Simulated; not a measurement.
# In2GeO3: from a guess to a relaxed structure, part 2 of 3

Where does this trial cell of In2GeO3 go when cell and atoms are let free?

DFT PBE, scalar-relativistic, plane waves, PAW.

## (3) Rough relaxation on the coarse mesh

File input.yaml:

```yaml
crystal:
  lattice:
    - [5.70250495, 0.0, 0.0]
    - [-2.85125248, 4.93851415, 0.0]
    - [0.0, 0.0, 3.34690256]
  atoms:
    - { symbol: In, position: [0.66666667, 0.33333333, 0.5] }
    - { symbol: In, position: [0.33333333, 0.66666667, 0.5] }
    - { symbol: Ge, position: [0.0, 0.0, 0.5] }
    - { symbol: O, position: [0.0, 0.5, 0.0] }
    - { symbol: O, position: [0.5, 0.5, 0.0] }
    - { symbol: O, position: [0.5, 0.0, 0.0] }
basis:
  ecutwfc: 420
kpoints:
  mp_grid: { grid: [6, 6, 6] }
hamiltonian:
  xc: pbe
scf:
  occupations: { method: gaussian, width: 0.1 }
  lower_state_search: "off"
output:
  forces: true
  stress: true
  eigenvalues: true
relax:
  adjacent_minimum: "off"
  f_tol: 0.04
  max_steps: 70
  cell: { stress_tol: 0.4 }
```

The run is started by

```console
$ dft run input.yaml --threads 1 --pin off --max-ram 2560MiB --backend cpu --events-out ev --progress --plain --runs-dir out
```

The program printed:

```text
Warning: RAYON_NUM_THREADS=1 ignored (pool sized by the plan → 1); use --threads N
Engine: dft, aarch64-unknown-linux-gnu
Pseudopotentials: kind: paw
Pseudopotential: In, paw, valence charge 13, recommended cutoff 420 eV (normal), In.paw
Pseudopotential: Ge, paw, valence charge 14, recommended cutoff 420 eV (normal), Ge.paw
Pseudopotential: O, paw, valence charge 6, recommended cutoff 420 eV (normal), O.paw
Functional definition: PBE
  parameter kappa = 0.804
  parameter beta = 0.06672455060314922
  exchange = pbe_x(kappa = kappa, mu = beta*pi^2/3)
  correlation = pbe_c(beta = beta)
Crystal: 6 atoms, lattice volume = 94.255 Å³
Basis set: ecut = 420 eV, 1847 PW (Γ), exchange–correlation on 80×80×48 points (8 copies of the dense FFT grid, shifted against one another)
Bands: 35, of which v1, the nominal top of the filled ones, is band 29 counted from 1 (28 counted from 0)
Symmetry: 24 space group operations
Space group: P6/mmm (ITA 191), of the structure as read, at distance tolerance 4.6e-5 Å
k-points: 28 of 216
Non-local potential: In, projectors of the file, l = 0: 2, l = 1: 2, l = 2: 2, l = 3: 2
Non-local potential: Ge, projectors of the file, l = 0: 2, l = 1: 2, l = 2: 3, l = 3: 1
Non-local potential: O, projectors of the file, l = 0: 2, l = 1: 2, l = 2: 1
PAW form: soft (Blöchl's): semilocal exchange-correlation on the pseudo side does not see the compensation charge
PAW one-centre angular grid: In, 590 points (default); XC on 64 Gauss nodes
PAW one-centre angular grid: Ge, 590 points (default); XC on 64 Gauss nodes
PAW one-centre angular grid: O, 110 points (default); XC on 64 Gauss nodes
Initial density: superposition of atomic densities (neutral atoms: chi_scale 0, normalization atom), corrected by the library's trained network
Initial wavefunctions: pseudopotential atomic-orbital guess
Functional: x = pbe(κ = 0.804, μ = 0.2195149727645171), c = pbe(β = 0.06672455060314922)
SCF iter   1: F=—  HF=-17188.500131 eV  |F-HF|=—  |Δ(HF+E_count)|=         —  Δρ=5.14e-3  dr2=1.77e-2  ethr=1.77e-3  ⟨swp⟩=6.1  Hψ=4256  notcnv=0  defer=1
preconditioner: auto → Resta (q_TF=auto, 2.516 Å⁻¹)  ε∞=4.5  [insulator: Δε(μ)=0.111 eV  Ē_g=15.594 eV  σ=0.100 eV  W_gap=0.54  n_scr=26 (ndim 8)  ℏωp=29.1 eV  f_vac=0.000  D(μ)=1.28/eV (n_scr^D=6)  ε∞_Penn≈4.5]
SCF iter   2: F=—  HF=-17188.497236 eV  |F-HF|=—  |Δ(HF+E_count)|=   2.90e-3  Δρ=2.53e-3  dr2=4.49e-3  ethr=3.06e-5  ⟨swp⟩=1.0  Hψ=1205  notcnv=0  defer=1
preconditioner: auto → Kerker (q_TF=auto, 2.516 Å⁻¹)  [metal: Δε(μ)=0.094 eV  Ē_g=15.592 eV  σ=0.100 eV  W_gap=0.48  n_scr=26 (ndim 8)  ℏωp=29.1 eV  f_vac=0.000  D(μ)=1.36/eV (n_scr^D=6)]
SCF iter   3: F=—  HF=-17188.496535 eV  |F-HF|=—  |Δ(HF+E_count)|=   7.01e-4  Δρ=5.95e-4  dr2=4.38e-4  ethr=7.75e-6  ⟨swp⟩=2.6  Hψ=1758  notcnv=0  defer=1
SCF iter   4: F=—  HF=-17188.496372 eV  |F-HF|=—  |Δ(HF+E_count)|=   1.63e-4  Δρ=2.26e-4  dr2=4.20e-5  ethr=7.56e-7  ⟨swp⟩=2.0  Hψ=1756  notcnv=0  defer=1
SCF iter   5: F=—  HF=-17188.496352 eV  |F-HF|=—  |Δ(HF+E_count)|=   1.99e-5  Δρ=5.85e-5  dr2=3.07e-6  ethr=7.24e-8  ⟨swp⟩=2.2  Hψ=1579  notcnv=0  defer=1
SCF iter   6: F=—  HF=-17188.496353 eV  |F-HF|=—  |Δ(HF+E_count)|=   3.06e-7  Δρ=2.01e-5  dr2=2.84e-7  ethr=5.30e-9  ⟨swp⟩=2.0  Hψ=1754  notcnv=0  defer=1
SCF iter   7: F=-17188.496352 eV  HF=-17188.496352 eV  |F-HF|=4.44e-8  |Δ(HF+E_count)|=   1.99e-7  Δρ=6.35e-6  dr2=4.78e-8  ethr=1.72e-10  ⟨swp⟩=7.5  Hψ=4099  notcnv=0
SCF 1 converged in 7 iterations: F = -17188.496352 eV  dr2 = 4.78e-8
relax step   1: F+E_penalty+E_count = -17188.49635240 eV  Δ(F+E_penalty+E_count) = +0.000e0 eV  max|allowed force component| = 3.624e-17 eV/Å  Δτ_max = 0.0000 Å  P = -6.982 GPa  Ω = 94.255 Å³  (7 SCF iters, dr2 threshold 1.00e-7 eV, accepted)
Crystal: 6 atoms, lattice volume = 91.656 Å³
Basis set: ecut = 420 eV, 1787 PW (Γ), exchange–correlation on 80×80×48 points (8 copies of the dense FFT grid, shifted against one another)
Initial density: handed on by an earlier stage of this run
Initial wavefunctions: those handed on with the density
iter 1 solved again at ethr=2.15e-4 eV; its pass at ethr=3.10e-3 eV (dr2=1.25e-1 eV) is discarded
SCF iter   1: F=—  HF=-17189.218927 eV  |F-HF|=—  |Δ(HF+E_count)|=         —  Δρ=1.03e-2  dr2=1.25e-1  ethr=2.15e-4  ⟨swp⟩=1.0  Hψ=5049  notcnv=0
preconditioner: auto → Kerker (q_TF=auto, 2.528 Å⁻¹)  [metal: Δε(μ)=0.016 eV  Ē_g=15.953 eV  σ=0.100 eV  W_gap=0.09  n_scr=32 (ndim 8)  ℏωp=29.5 eV  f_vac=0.000  D(μ)=3.42/eV (n_scr^D=32)]
SCF iter   2: F=—  HF=-17189.199160 eV  |F-HF|=—  |Δ(HF+E_count)|=   1.98e-2  Δρ=5.14e-3  dr2=4.12e-2  ethr=2.15e-4  ⟨swp⟩=1.0  Hψ=980  notcnv=0
SCF iter   3: F=—  HF=-17189.190478 eV  |F-HF|=—  |Δ(HF+E_count)|=   8.68e-3  Δρ=9.20e-4  dr2=2.49e-3  ethr=7.11e-5  ⟨swp⟩=1.9  Hψ=1093  notcnv=0
SCF iter   4: F=—  HF=-17189.190299 eV  |F-HF|=—  |Δ(HF+E_count)|=   1.80e-4  Δρ=4.14e-4  dr2=2.09e-4  ethr=4.29e-6  ⟨swp⟩=2.0  Hψ=1791  notcnv=0
SCF iter   5: F=—  HF=-17189.190175 eV  |F-HF|=—  |Δ(HF+E_count)|=   1.24e-4  Δρ=1.82e-4  dr2=5.90e-5  ethr=3.60e-7  ⟨swp⟩=2.0  Hψ=1628  notcnv=0
SCF iter   6: F=—  HF=-17189.190164 eV  |F-HF|=—  |Δ(HF+E_count)|=   1.10e-5  Δρ=5.04e-5  dr2=3.38e-6  ethr=1.02e-7  ⟨swp⟩=2.0  Hψ=1724  notcnv=0
SCF iter   7: F=-17189.190164 eV  HF=-17189.190164 eV  |F-HF|=8.92e-9  |Δ(HF+E_count)|=   7.95e-8  Δρ=1.39e-5  dr2=1.81e-7  ethr=1.03e-9  ⟨swp⟩=6.8  Hψ=4267  notcnv=0
SCF 2 converged in 7 iterations: F = -17189.190164 eV  dr2 = 1.81e-7
relax step   2: F+E_penalty+E_count = -17189.19016365 eV  Δ(F+E_penalty+E_count) = -6.938e-1 eV  max|allowed force component| = 2.698e-17 eV/Å  Δτ_max = 0.0000 Å  P = -3.923 GPa  Ω = 91.656 Å³  energy of the carried Pulay correction = +5.750e-3 eV  (7 SCF iters, dr2 threshold 6.00e-7 eV, accepted)
Crystal: 6 atoms, lattice volume = 89.168 Å³
Basis set: ecut = 420 eV, 1703 PW (Γ), exchange–correlation on 80×80×48 points (8 copies of the dense FFT grid, shifted against one another)
iter 1 solved again at ethr=3.26e-4 eV; its pass at ethr=3.10e-3 eV (dr2=1.89e-1 eV) is discarded
SCF iter   1: F=—  HF=-17189.637915 eV  |F-HF|=—  |Δ(HF+E_count)|=         —  Δρ=1.11e-2  dr2=1.90e-1  ethr=3.26e-4  ⟨swp⟩=1.0  Hψ=5005  notcnv=0
preconditioner: auto → Kerker (q_TF=auto, 2.540 Å⁻¹)  [metal: Δε(μ)=0.034 eV  Ē_g=16.302 eV  σ=0.100 eV  W_gap=0.19  n_scr=32 (ndim 8)  ℏωp=29.9 eV  f_vac=0.000  D(μ)=1.95/eV (n_scr^D=6)]
SCF iter   2: F=—  HF=-17189.608199 eV  |F-HF|=—  |Δ(HF+E_count)|=   2.97e-2  Δρ=6.10e-3  dr2=7.48e-2  ethr=3.26e-4  ⟨swp⟩=1.0  Hψ=980  notcnv=0
SCF iter   3: F=—  HF=-17189.593983 eV  |F-HF|=—  |Δ(HF+E_count)|=   1.42e-2  Δρ=1.27e-3  dr2=9.82e-4  ethr=1.29e-4  ⟨swp⟩=2.0  Hψ=1315  notcnv=0
SCF iter   4: F=—  HF=-17189.593873 eV  |F-HF|=—  |Δ(HF+E_count)|=   1.09e-4  Δρ=4.66e-4  dr2=1.46e-4  ethr=1.69e-6  ⟨swp⟩=2.0  Hψ=1928  notcnv=0  defer=1
SCF iter   5: F=—  HF=-17189.593903 eV  |F-HF|=—  |Δ(HF+E_count)|=   2.98e-5  Δρ=1.98e-4  dr2=1.05e-4  ethr=2.52e-7  ⟨swp⟩=2.0  Hψ=1727  notcnv=0  defer=1
SCF iter   6: F=—  HF=-17189.593901 eV  |F-HF|=—  |Δ(HF+E_count)|=   1.80e-6  Δρ=6.14e-5  dr2=9.99e-6  ethr=1.81e-7  ⟨swp⟩=1.8  Hψ=1031  notcnv=0  defer=1
SCF iter   7: F=—  HF=-17189.593902 eV  |F-HF|=—  |Δ(HF+E_count)|=   1.74e-7  Δρ=2.28e-5  dr2=6.14e-7  ethr=1.72e-8  ⟨swp⟩=2.0  Hψ=1259  notcnv=0  defer=1
SCF iter   8: F=-17189.593902 eV  HF=-17189.593902 eV  |F-HF|=9.63e-9  |Δ(HF+E_count)|=   1.62e-8  Δρ=4.87e-6  dr2=4.36e-8  ethr=1.03e-9  ⟨swp⟩=6.7  Hψ=3609  notcnv=0
SCF 3 converged in 8 iterations: F = -17189.593902 eV  dr2 = 4.36e-8
relax step   3: F+E_penalty+E_count = -17189.59390161 eV  Δ(F+E_penalty+E_count) = -4.037e-1 eV  max|allowed force component| = 2.313e-17 eV/Å  Δτ_max = 0.0000 Å  P = +0.033 GPa  Ω = 89.168 Å³  energy of the carried Pulay correction = +1.140e-2 eV  (8 SCF iters, dr2 threshold 6.00e-7 eV, accepted)
Crystal: 6 atoms, lattice volume = 90.389 Å³
Basis set: ecut = 420 eV, 1713 PW (Γ), exchange–correlation on 80×80×48 points (8 copies of the dense FFT grid, shifted against one another)
iter 1 solved again at ethr=3.71e-5 eV; its pass at ethr=3.10e-3 eV (dr2=2.15e-2 eV) is discarded
SCF iter   1: F=—  HF=-17189.648010 eV  |F-HF|=—  |Δ(HF+E_count)|=         —  Δρ=5.78e-3  dr2=2.18e-2  ethr=3.71e-5  ⟨swp⟩=1.6  Hψ=5372  notcnv=0
preconditioner: auto → Kerker (q_TF=auto, 2.534 Å⁻¹)  [metal: Δε(μ)=0.052 eV  Ē_g=16.357 eV  σ=0.100 eV  W_gap=0.28  n_scr=32 (ndim 8)  ℏωp=29.7 eV  f_vac=0.000  D(μ)=2.91/eV (n_scr^D=14)]
SCF iter   2: F=—  HF=-17189.644393 eV  |F-HF|=—  |Δ(HF+E_count)|=   3.62e-3  Δρ=3.06e-3  dr2=6.68e-3  ethr=3.71e-5  ⟨swp⟩=1.0  Hψ=980  notcnv=0
SCF iter   3: F=—  HF=-17189.642870 eV  |F-HF|=—  |Δ(HF+E_count)|=   1.52e-3  Δρ=3.15e-4  dr2=6.28e-5  ethr=1.15e-5  ⟨swp⟩=2.2  Hψ=1287  notcnv=0
SCF iter   4: F=—  HF=-17189.642895 eV  |F-HF|=—  |Δ(HF+E_count)|=   2.46e-5  Δρ=1.40e-4  dr2=1.59e-5  ethr=1.08e-7  ⟨swp⟩=2.0  Hψ=1794  notcnv=0
SCF iter   5: F=—  HF=-17189.642889 eV  |F-HF|=—  |Δ(HF+E_count)|=   5.88e-6  Δρ=5.40e-5  dr2=2.95e-6  ethr=2.74e-8  ⟨swp⟩=2.0  Hψ=1754  notcnv=0
SCF iter   6: F=-17189.642889 eV  HF=-17189.642889 eV  |F-HF|=1.52e-8  |Δ(HF+E_count)|=   5.97e-7  Δρ=1.39e-5  dr2=1.64e-7  ethr=1.03e-9  ⟨swp⟩=6.7  Hψ=4255  notcnv=0
SCF 4 converged in 6 iterations: F = -17189.642889 eV  dr2 = 1.64e-7
relax step   4: F+E_penalty+E_count = -17189.64288934 eV  Δ(F+E_penalty+E_count) = -4.899e-2 eV  max|allowed force component| = 5.204e-18 eV/Å  Δτ_max = 0.0000 Å  P = -0.215 GPa  Ω = 90.389 Å³  energy of the carried Pulay correction = +6.962e-3 eV  (6 SCF iters, dr2 threshold 6.00e-7 eV, accepted)
Crystal: 6 atoms, lattice volume = 89.877 Å³
Basis set: ecut = 420 eV, 1725 PW (Γ), exchange–correlation on 80×80×48 points (8 copies of the dense FFT grid, shifted against one another)
iter 1 solved again at ethr=1.57e-6 eV; its pass at ethr=3.10e-3 eV (dr2=9.12e-4 eV) is discarded
SCF iter   1: F=—  HF=-17189.653722 eV  |F-HF|=—  |Δ(HF+E_count)|=         —  Δρ=1.43e-3  dr2=7.40e-4  ethr=1.57e-6  ⟨swp⟩=2.0  Hψ=5387  notcnv=0
preconditioner: auto → Kerker (q_TF=auto, 2.536 Å⁻¹)  [metal: Δε(μ)=0.027 eV  Ē_g=16.372 eV  σ=0.100 eV  W_gap=0.15  n_scr=32 (ndim 8)  ℏωp=29.8 eV  f_vac=0.000  D(μ)=2.97/eV (n_scr^D=14)]
SCF iter   2: F=—  HF=-17189.653584 eV  |F-HF|=—  |Δ(HF+E_count)|=   1.38e-4  Δρ=7.58e-4  dr2=2.22e-4  ethr=1.28e-6  ⟨swp⟩=1.0  Hψ=980  notcnv=0
SCF iter   3: F=—  HF=-17189.653527 eV  |F-HF|=—  |Δ(HF+E_count)|=   5.68e-5  Δρ=7.59e-5  dr2=5.47e-6  ethr=3.83e-7  ⟨swp⟩=2.8  Hψ=1674  notcnv=0
SCF iter   4: F=—  HF=-17189.653527 eV  |F-HF|=—  |Δ(HF+E_count)|=   1.55e-7  Δρ=2.51e-5  dr2=7.11e-7  ethr=9.43e-9  ⟨swp⟩=2.1  Hψ=1645  notcnv=0
iter 5 did not close the SCF: its close was put off for the readings that it lacked (scf_convergence_deferred on its scf_iter line)
SCF iter   5: F=-17189.653527 eV  HF=-17189.653527 eV  |F-HF|=1.67e-7  |Δ(HF+E_count)|=   1.68e-9  Δρ=9.63e-6  dr2=8.65e-8  ethr=1.23e-9  ⟨swp⟩=2.0  Hψ=1588  notcnv=0
SCF iter   6: F=-17189.653527 eV  HF=-17189.653527 eV  |F-HF|=2.45e-9  |Δ(HF+E_count)|=   5.97e-8  Δρ=3.15e-6  dr2=6.48e-9  ethr=1.49e-10  ⟨swp⟩=2.0  Hψ=3462  notcnv=0
SCF 5 converged in 6 iterations: F = -17189.653527 eV  dr2 = 6.48e-9
relax step   5: F+E_penalty+E_count = -17189.65352713 eV  Δ(F+E_penalty+E_count) = -1.064e-2 eV  max|allowed force component| = 1.156e-17 eV/Å  Δτ_max = 0.0000 Å  P = +0.070 GPa  Ω = 89.877 Å³  energy of the carried Pulay correction = +8.662e-3 eV  (6 SCF iters, dr2 threshold 6.00e-7 eV, accepted)
Basis set: ecut = 420 eV, 1725 PW (Γ), exchange–correlation on 80×80×40 points (8 copies of the dense FFT grid, shifted against one another)
Initial wavefunctions: pseudopotential atomic-orbital guess (no wavefunctions were taken with the density)
iter 1 solved again at ethr=8.47e-8 eV; its pass at ethr=3.10e-3 eV (dr2=4.92e-5 eV) is discarded
SCF iter   1: F=—  HF=-17189.657278 eV  |F-HF|=—  |Δ(HF+E_count)|=         —  Δρ=9.03e-4  dr2=4.28e-5  ethr=8.47e-8  ⟨swp⟩=2.4  Hψ=6358  notcnv=0
preconditioner: auto → Kerker (q_TF=auto, 2.536 Å⁻¹)  [metal: Δε(μ)=0.016 eV  Ē_g=16.369 eV  σ=0.100 eV  W_gap=0.09  n_scr=32 (ndim 8)  ℏωp=29.8 eV  f_vac=0.000  D(μ)=3.00/eV (n_scr^D=32)]
SCF iter   2: F=—  HF=-17189.660539 eV  |F-HF|=—  |Δ(HF+E_count)|=   3.26e-3  Δρ=4.61e-4  dr2=1.01e-5  ethr=7.38e-8  ⟨swp⟩=2.0  Hψ=1280  notcnv=0
SCF iter   3: F=—  HF=-17189.661695 eV  |F-HF|=—  |Δ(HF+E_count)|=   1.16e-3  Δρ=3.71e-5  dr2=1.75e-7  ethr=1.75e-8  ⟨swp⟩=2.0  Hψ=1658  notcnv=0
SCF iter   4: F=—  HF=-17189.661695 eV  |F-HF|=—  |Δ(HF+E_count)|=   1.41e-7  Δρ=7.17e-6  dr2=3.79e-8  ethr=3.02e-10  ⟨swp⟩=2.0  Hψ=1797  notcnv=0
SCF iter   5: F=—  HF=-17189.661695 eV  |F-HF|=—  |Δ(HF+E_count)|=   6.00e-9  Δρ=3.44e-6  dr2=1.54e-8  ethr=6.53e-11  ⟨swp⟩=2.0  Hψ=1724  notcnv=0
SCF iter   6: F=-17189.661695 eV  HF=-17189.661695 eV  |F-HF|=2.51e-10  |Δ(HF+E_count)|=   1.26e-8  Δρ=8.48e-7  dr2=9.26e-10  ethr=6.62e-12  ⟨swp⟩=2.4  Hψ=3604  notcnv=0
SCF 6 converged in 6 iterations: F = -17189.661695 eV  dr2 = 9.26e-10
relax step   6: F+E_penalty+E_count = -17189.66169507 eV  Δ(F+E_penalty+E_count) = -8.168e-3 eV  max|allowed force component| = 1.156e-17 eV/Å  Δτ_max = 0.0000 Å  P = +0.209 GPa  Ω = 89.877 Å³  stress off target by 3.72e-1 GPa  SCF on the basis re-selected at this cell (its energy is not comparable with the rows above)  (6 SCF iters)
basis re-selected at this cell: Δ(F+E_penalty+E_count) = -8.168e-3 eV, ΔP = +0.139 GPa vs the last step (what re-selecting the basis moved, of the pressure what is left beyond the Pulay correction that the steps carried, after the strain that the cell walked since its last selection, with what the two solves' SCF thresholds leave and, on support functions, any second-order correction that the steps lacked; it is no measure of the basis error at this ecutwfc). The dense FFT grid was sized anew with the basis: this SCF ran on 40×40×20 points, the steps before it on 40×40×24, so part of this shift can come from that change (see relax.cell in the input reference). This SCF's stress stands 3.72e-1 GPa from its target on what of the cell is left free (relax.cell.stress_tol is 4.00e-1 GPa) and its largest allowed force component is 1.16e-17 eV/Å (relax.f_tol is 4.00e-2 eV/Å): within both
SCF converged after 6 iterations
Free energy (F): -17189.661695 eV
Harris-Foulkes:  -17189.661695 eV  (|F-HF|=2.51e-10)
Internal energy: -17189.646690 eV  (E = F + TS)
E sigma→0 (E₀):  -17189.654192 eV
Entropy (-TS):   -0.015005 eV (-2.501 meV/atom)
Fermi energy:    10.153173 eV
--- Per-component energies (eV) ---
  E_band       = -168.505137
  E_kinetic    = 1119.005435
  E_local      = -5287.181338  (includes V_loc(G=0)·N_el)
  E_nonlocal   = 1298.515692
  E_hartree    = 2135.489516
  E_xc         = -722.603098
  E_vxc        = -539.667968  (∫ρ·V_xc dr)
  E_paw        = -10807.091979  (= ΣΔE_a)
  E_vpaw       = -1030.164106  (= ΣTr[D̂ρ^β])
  E_aug_tail   = 0.007492  (compensation charges beyond the density's cutoff)
  E_ewald      = -4925.788410
  E_smearing   = -0.015005  (= −TS)
  E_closure    = -0.000000  (closes the sum)
  Σ components = -17189.661695   (vs F -17189.661695, Δ=0.00e0)
--- Forces (eV/Å), atoms counted from 1 ---
  atom   1  In    -0.00000000    -0.00000000     0.00000000
  atom   2  In     0.00000000     0.00000000     0.00000000
  atom   3  Ge    -0.00000000     0.00000000     0.00000000
  atom   4  O      0.00000000     0.00000000     0.00000000
  atom   5  O      0.00000000    -0.00000000     0.00000000
  atom   6  O     -0.00000000     0.00000000     0.00000000
  max |Σ_I F_I| component: 1.16e-18 eV/Å
--- Stress (GPa, compression-positive) ---
        0.371570      -0.000000       0.000000
       -0.000000       0.371570       0.000000
        0.000000       0.000000      -0.117120
  P = ⅓ Tr σ = 0.2087 GPa (2.087 kbar)
--- Band table (eV; the first three rows and the last of 28) ---
  k-point 0: bands = ["-15.0761", "-15.0761", "-14.9407", "-14.9159", "-14.9159", "-9.3997", "-8.5690", "-8.5690", "-5.2483", "-5.1112", "-4.7261", "-4.7261", "-4.6591", "-4.6591", "-4.4927", "-4.4927", "-4.3530", "-4.3530", "1.1916", "1.5851", "4.4477", "4.4477", "6.5354", "7.0286", "7.0286", "7.6045", "7.6601", "7.6601", "8.4236", "11.0101", "11.0101", "13.4346", "13.4346", "14.8983", "16.9083"]
  k-point 1: bands = ["-15.0752", "-15.0752", "-14.9239", "-14.9239", "-14.9173", "-9.2026", "-8.5731", "-8.5731", "-5.0124", "-4.9538", "-4.7729", "-4.7729", "-4.7043", "-4.7043", "-4.6359", "-4.6359", "-4.1252", "-4.1252", "1.5211", "1.8537", "4.8935", "4.8935", "4.9638", "6.7087", "6.7087", "7.1657", "7.1657", "7.6987", "10.0636", "11.0045", "11.0045", "13.6850", "13.7242", "14.4868", "14.4868"]
  k-point 2: bands = ["-15.0735", "-15.0735", "-14.9399", "-14.9399", "-14.8705", "-8.7717", "-8.5891", "-8.5891", "-4.9141", "-4.9141", "-4.8142", "-4.8142", "-4.6470", "-4.6470", "-4.6294", "-4.5258", "-3.8245", "-3.8245", "1.9321", "2.5902", "3.9097", "5.2617", "5.2617", "5.9310", "5.9310", "7.4508", "7.4508", "7.8968", "9.9008", "10.7735", "10.7735", "11.1877", "12.1700", "16.3934", "16.3934"]
  k-point 27: bands = ["-15.0726", "-15.0726", "-14.9479", "-14.9479", "-14.8470", "-8.6107", "-8.5693", "-8.5693", "-5.0094", "-4.8631", "-4.7363", "-4.7363", "-4.5486", "-4.4441", "-4.4441", "-4.3385", "-4.3385", "-3.7135", "3.0338", "3.0338", "3.2097", "5.0262", "5.0262", "5.1966", "6.0181", "7.3431", "7.3431", "7.4595", "9.0428", "11.4540", "11.4540", "12.2558", "12.2558", "16.4301", "16.4301"]
--- Relaxed structure (5 steps of the walk, 5 accepted, 1 SCFs on fresh bases) ---
  F+E_penalty+E_count = -17189.66169507 eV   max|allowed force component| = 1.156e-17 eV/Å   (the final SCF, on the basis selected at the relaxed cell)
  cell:  # Å, volume = 89.8773 Å³
    - [5.931236582300382, 3.002540958502985e-9, 0.0]
    - [-2.965618293750468, 5.136601554626453, 0.0]
    - [0.0, 0.0, 2.9500452217674087]
  atoms:
    - { symbol: In, position: [0.6666666666666666, 0.3333333333333333, 0.5] }
    - { symbol: In, position: [0.33333333333333326, 0.6666666666666666, 0.5] }
    - { symbol: Ge, position: [-1.1488950546064239e-34, 1.830070184906874e-34, 0.5] }
    - { symbol: O, position: [0.0, 0.5, 0.0] }
    - { symbol: O, position: [0.5, 0.5, 0.0] }
    - { symbol: O, position: [0.5, 0.0, 0.0] }
```

Run time: 33 s. Hardware: 1 thread of Arm Neoverse V2, shared host; peak memory 0.4 GiB.

Step by step:

| step | E - E(step 1) (eV/cell) | largest force component (eV/Å) | pressure (GPa) | volume (Å³) |
| --- | --- | --- | --- | --- |
| 1 | 0.0000 | 0.0000 | -6.98 | 94.26 |
| 2 | -0.6938 | 0.0000 | -3.92 | 91.66 |
| 3 | -1.0976 | 0.0000 | 0.03 | 89.17 |
| 4 | -1.1465 | 0.0000 | -0.21 | 90.39 |
| 5 | -1.1572 | 0.0000 | 0.07 | 89.88 |
| 6 | -1.1653 | 0.0000 | 0.21 | 89.88 |

Step 1 is the start. Step 6 repeats the geometry before it on a plane-wave basis chosen anew for that cell, so its energy need not be comparable with the rows above.

|  | before | after | change |
| --- | --- | --- | --- |
| a (Å) | 5.703 | 5.931 | +4.0 % |
| b (Å) | 5.703 | 5.931 | +4.0 % |
| c (Å) | 3.347 | 2.950 | -11.9 % |
| volume (Å³/atom) | 15.71 | 14.98 | -4.6 % |
| shortest distance (Å) | 2.347 | 2.260 | -3.7 % |
| space group (0.01 Å) | P6/mmm | P6/mmm | same |

Forces and stress were held to the start's 24 operations: a distortion of lower symmetry was not tested.

(Part 2 of 3 ends here.)
